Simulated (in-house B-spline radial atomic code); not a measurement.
# Pt³⁷⁺: starting-point dependence of G0W0 and RPA

Question: which mean-field start gives which removal energy for Pt³⁷⁺, before and after G0W0?

Method: RPA, second order, AC-SOSEX and G0W0 (contour deformation) on a scalar-relativistic mean field, all electrons; no spin-orbit coupling, Breit or QED terms, no two-electron picture change. Code: an in-house B-spline radial atomic code, version 1.

## (1) The system

| Quantity | Value |
| --- | --- |
| element | platinum (Z = 78) |
| charge | +37 |
| electrons | 41 |
| configuration | [Kr] 4d5 |
| Hamiltonian | scalar-relativistic (spin-free one-electron X2C), finite nucleus |
| starts | Hartree-Fock, PBE, LDA (VWN5), HSE06, BHandHLYP |

The outer shells:

Pt37+
```
[Kr] core
4d [↑ ][↑ ][↑ ][↑ ][↑ ]
```

## (2) Hartree-Fock start

The run's settings:

```ini
Z = 78
electrons = 41.0
configuration = [Kr] 4d5
hamiltonian = x2c
method = hf
lmax = 9
rms_radius = 5.427
spin_polarised = True
box_radius = 2.61
intervals = 61
```

Started as:

```console
$ python run_gw.py task.json out
```

One command runs all members of the session, one after another, from task.json.

From the run's result record (rounded, not every field):

```text
{
  "status": "converged",
  "energies [hartree]": {
    "mean_field": -17608.60323,
    "exx_total": -17608.60323,
    "exchange": -295.1329111,
    "rpa": -3.5234861,
    "rpa_summed": -3.4682016,
    "direct_second_order": -3.7316431,
    "second_order_exchange": 1.0662684,
    "sosex": 1.0342951
  },
  "rpa_by_multipole [hartree]": [-0.619981, -1.36312, -0.601847, -0.419177, -0.214945, -0.128024, -0.0630876, -0.0351252, -0.0156272, -0.00571989, -0.00135802, -0.000185576],
  "polarisability [bohr^3: independent particles, RPA]": [0.0514877, 0.037516],
  "gap [hartree]": 10.4732,
  "levels [hartree]": [
    {"name": "4d up", "occ": 1, "e": -62.50248, "sx": -4.815913, "vxc": -4.815913, "sc": -0.01121085, "z": 0.9920087, "qp": -62.51675, "tail": -0.003058745},
    {"name": "4p down", "occ": 1, "e": -70.16455, "sx": -4.32328, "vxc": -4.32328, "sc": -0.06466767, "z": 0.9910966, "qp": -70.23186, "tail": -0.002638234},
    {"name": "4p up", "occ": 1, "e": -71.53007, "sx": -5.714537, "vxc": -5.714537, "sc": 0.5236998, "z": 0.8863306, "qp": -71.00872, "tail": -0.002346661},
    {"name": "4s down", "occ": 1, "e": -77.78895, "sx": -5.132731, "vxc": -5.132731, "sc": 0.4439897, "z": 0.9148667, "qp": -77.34726, "tail": -0.002291294},
    {"name": "4d down", "occ": 0, "e": -59.69136, "sx": -1.971299, "vxc": -1.971299, "sc": -0.1608603, "z": 0.9919125, "qp": -59.85526, "tail": -0.003047935}
  ]
}
```

Wall time 2.9 s (1 thread, shared host).

In the record, exx_total is the Hartree-Fock functional on the start's orbitals, rpa_summed the RPA energy up to lmax and rpa the same with the tail beyond it, gap the smallest same-spin excitation energy of the start. For a level, e is the start's value, sx and sc the exchange and correlation self-energies, vxc the start's own term, z the quasi-particle weight, and qp = e + sx − vxc + sc + tail. Deeper levels of weight under 0.85 meet poles of the self-energy and are not shown.

The 4d↑ level moves from -1700.78 to -1701.17 eV (weight 0.99).

The largest part of the RPA energy comes from multipole 1 (39 % of the sum).

## (3) PBE start

Changes to the settings of step 2:

```diff
@@ -4,3 +4,3 @@
 hamiltonian = x2c
-method = hf
+method = pbe,pbe
 lmax = 9
```

Result record:

```text
{
  "status": "converged",
  "energies [hartree]": {
    "mean_field": -17611.65223,
    "exx_total": -17608.57343,
    "exchange": -295.0788273,
    "rpa": -3.6906319,
    "rpa_summed": -3.6348514,
    "direct_second_order": -3.9468772,
    "second_order_exchange": 1.1215756,
    "sosex": 1.0820585
  },
  "rpa_by_multipole [hartree]": [-0.643316, -1.45054, -0.627413, -0.437839, -0.221467, -0.131472, -0.064131, -0.0355566, -0.0157863, -0.00577091, -0.00136902, -0.000186863],
  "polarisability [bohr^3: independent particles, RPA]": [0.0633075, 0.0430759],
  "gap [hartree]": 8.199603,
  "levels [hartree]": [
    {"name": "4d up", "occ": 1, "e": -61.38748, "sx": -4.836604, "vxc": -3.728372, "sc": -0.002273842, "z": 0.9893284, "qp": -62.50108, "tail": -0.003089658},
    {"name": "4p down", "occ": 1, "e": -69.1592, "sx": -4.353447, "vxc": -3.353683, "sc": -0.06178431, "z": 0.9881418, "qp": -70.22341, "tail": -0.002660507},
    {"name": "4d down", "occ": 0, "e": -60.86688, "sx": -2.011081, "vxc": -3.202269, "sc": -0.1806168, "z": 0.9891643, "qp": -59.85941, "tail": -0.003096599}
  ]
}
```

Run time: 3 s. Hardware: 1 thread, shared host.

Highest level 4d↑: -1670.44 eV in the start, -1700.74 eV after G0W0, weight 0.99.

## (4) LDA (VWN5) start

Changes to the settings of step 3:

```diff
@@ -4,3 +4,3 @@
 hamiltonian = x2c
-method = pbe,pbe
+method = lda,vwn
 lmax = 9
```

Result record:

```text
{
  "status": "converged",
  "energies [hartree]": {
    "mean_field": -17599.69888,
    "exx_total": -17608.56077,
    "exchange": -294.9482107,
    "rpa": -3.6927894,
    "rpa_summed": -3.6370263,
    "direct_second_order": -3.9497832,
    "second_order_exchange": 1.1220274,
    "sosex": 1.0824049
  },
  "rpa_by_multipole [hartree]": [-0.644639, -1.45134, -0.627559, -0.437856, -0.22144, -0.131435, -0.0641101, -0.0355452, -0.0157813, -0.00576923, -0.00136853, -0.000186794],
  "polarisability [bohr^3: independent particles, RPA]": [0.063471, 0.0431525],
  "gap [hartree]": 8.164832,
  "levels [hartree]": [
    {"name": "4d up", "occ": 1, "e": -61.36925, "sx": -4.838675, "vxc": -3.707685, "sc": -0.001905486, "z": 0.9892821, "qp": -62.50523, "tail": -0.003087289},
    {"name": "4p down", "occ": 1, "e": -69.15848, "sx": -4.355633, "vxc": -3.349678, "sc": -0.0615887, "z": 0.9880974, "qp": -70.22868, "tail": -0.002658492},
    {"name": "4d down", "occ": 0, "e": -60.89346, "sx": -2.013792, "vxc": -3.227235, "sc": -0.1812378, "z": 0.9891181, "qp": -59.86435, "tail": -0.003095681}
  ]
}
```

Wall time 3 s (1 thread, shared host).

The 4d↑ level moves from -1669.94 to -1700.85 eV (weight 0.99).

## (5) HSE06 start

Changes to the settings of step 4:

```diff
@@ -4,3 +4,3 @@
 hamiltonian = x2c
-method = lda,vwn
+method = hse06
 lmax = 9
```

Result record:

```text
{
  "status": "converged",
  "energies [hartree]": {
    "mean_field": -17611.38457,
    "exx_total": -17608.58761,
    "exchange": -295.0937836,
    "rpa": -3.6465656,
    "rpa_summed": -3.590904,
    "direct_second_order": -3.8889577,
    "second_order_exchange": 1.1067837,
    "sosex": 1.0694403
  },
  "rpa_by_multipole [hartree]": [-0.637099, -1.42718, -0.620828, -0.432991, -0.219822, -0.1306, -0.0638759, -0.0354521, -0.0157479, -0.00575866, -0.00136641, -0.000186561],
  "polarisability [bohr^3: independent particles, RPA]": [0.0599693, 0.0415894],
  "gap [hartree]": 8.768646,
  "levels [hartree]": [
    {"name": "4d up", "occ": 1, "e": -61.66302, "sx": -4.830594, "vxc": -3.995588, "sc": -0.004956933, "z": 0.9901037, "qp": -62.50607, "tail": -0.003082757},
    {"name": "4p down", "occ": 1, "e": -69.40979, "sx": -4.345004, "vxc": -3.594068, "sc": -0.06292527, "z": 0.9889909, "qp": -70.22631, "tail": -0.002655646},
    {"name": "4d down", "occ": 0, "e": -60.59697, "sx": -2.000396, "vxc": -2.915324, "sc": -0.1752997, "z": 0.9899505, "qp": -59.86043, "tail": -0.003084978}
  ]
}
```

Wall time 3.3 s (1 thread, shared host).

Highest level 4d↑: -1677.94 eV in the start, -1700.88 eV after G0W0, weight 0.99.

## (6) BHandHLYP start

Changes to the settings of step 5:

```diff
@@ -4,3 +4,3 @@
 hamiltonian = x2c
-method = hse06
+method = bhandhlyp
 lmax = 9
```

Result record:

```text
{
  "status": "converged",
  "energies [hartree]": {
    "mean_field": -17611.90779,
    "exx_total": -17608.59505,
    "exchange": -295.1102669,
    "rpa": -3.6029427,
    "rpa_summed": -3.5474158,
    "direct_second_order": -3.8322785,
    "second_order_exchange": 1.0921417,
    "sosex": 1.0568508
  },
  "rpa_by_multipole [hartree]": [-0.631628, -1.40387, -0.614155, -0.428039, -0.218109, -0.12968, -0.0635979, -0.0353363, -0.015705, -0.00574483, -0.00136338, -0.000186198],
  "polarisability [bohr^3: independent particles, RPA]": [0.0567254, 0.0400901],
  "gap [hartree]": 9.38258,
  "levels [hartree]": [
    {"name": "4d up", "occ": 1, "e": -61.96276, "sx": -4.826139, "vxc": -4.290219, "sc": -0.007357956, "z": 0.9908324, "qp": -62.50912, "tail": -0.003074429},
    {"name": "4p down", "occ": 1, "e": -69.68928, "sx": -4.338955, "vxc": -3.866912, "sc": -0.06376964, "z": 0.9897958, "qp": -70.22774, "tail": -0.002649877},
    {"name": "4s down", "occ": 1, "e": -76.99687, "sx": -5.147505, "vxc": -4.359286, "sc": 0.6130041, "z": 0.8520803, "qp": -77.17424, "tail": -0.002152718},
    {"name": "4d down", "occ": 0, "e": -60.3067, "sx": -1.991555, "vxc": -2.612865, "sc": -0.1703984, "z": 0.9906911, "qp": -59.85886, "tail": -0.003072637}
  ]
}
```

Wall time 3 s (1 thread, shared host).

Highest level 4d↑: -1686.09 eV in the start, -1700.96 eV after G0W0, weight 0.99.

## (7) The members side by side

| start | level | mean field (eV) | G0W0 (eV) | weight | RPA (hartree) | RPA+SOSEX (hartree) | α, direct RPA (bohr³) | time | miss (eV) |
| --- | --- | --- | --- | --- | --- | --- | --- | --- | --- |
| Hartree-Fock | 4d↑ | -1700.78 | -1701.17 | 0.992 | -3.52349 | -2.48919 | 0.03752 | 2.9 s | +21.2 |
| PBE | 4d↑ | -1670.44 | -1700.74 | 0.989 | -3.69063 | -2.60857 | 0.04308 | 3 s | +20.7 |
| LDA (VWN5) | 4d↑ | -1669.94 | -1700.85 | 0.989 | -3.69279 | -2.61038 | 0.04315 | 3 s | +20.9 |
| HSE06 | 4d↑ | -1677.94 | -1700.88 | 0.990 | -3.64657 | -2.57713 | 0.04159 | 3.3 s | +20.9 |
| BHandHLYP | 4d↑ | -1686.09 | -1700.96 | 0.991 | -3.60294 | -2.54609 | 0.04009 | 3 s | +21.0 |

The miss is the G0W0 removal energy (the level with its sign changed) less the tabulated theoretical ionisation energy, 1680.0 ± 4 eV. Times are single runs on a shared host.

## (8) What came out

| quantity | value |
| --- | --- |
| highest level, mean field (range over the runs) | -1700.78 to -1669.94 eV |
| highest level, G0W0 (range over the runs) | -1701.17 to -1700.74 eV |
| RPA correlation energy | -3.693 to -3.523 hartree |
| RPA+SOSEX | -2.6104 to -2.4892 hartree |
| tabulated theoretical ionisation energy (4d shell) | 1680.0 ± 4 eV (NIST Atomic Spectra Database, ionization energies) |
| G0W0 removal energy less that value | +20.7 to +21.2 eV |

Across the starts the mean-field level varies by 30.8 eV and the G0W0 level by 0.43 eV (1.4 % as much). On the semilocal starts the correction is downwards, 30 to 31 eV, since their self-interaction lifts occupied levels. The RPA energy is largest in size on LDA (VWN5) and smallest on Hartree-Fock, 4.6 % apart; over the runs it loosely follows the gap of the start, as smaller excitation energies give more correlation. All runs miss the tabulated theoretical ionisation energy, 1680.0 ± 4 eV, by about +20.9 eV (+1.2 %), far more than they differ among themselves. Spin-orbit coupling is left out: in so heavy and highly charged an ion the half-filled shell is really jj-coupled, so the high-spin state computed here is a model and the comparison is rough. Read as a removal energy, the bare PBE level is off by -9.56 eV (-0.57 %) and the nearest bare level, HSE06's, by -2.06 eV, nearer than G0W0, but by cancellation: self-interaction lowers its value while this Hamiltonian leaves the G0W0 value too high. Spin-orbit coupling, which splits the 4d shell strongly in so heavy an element, is left out.
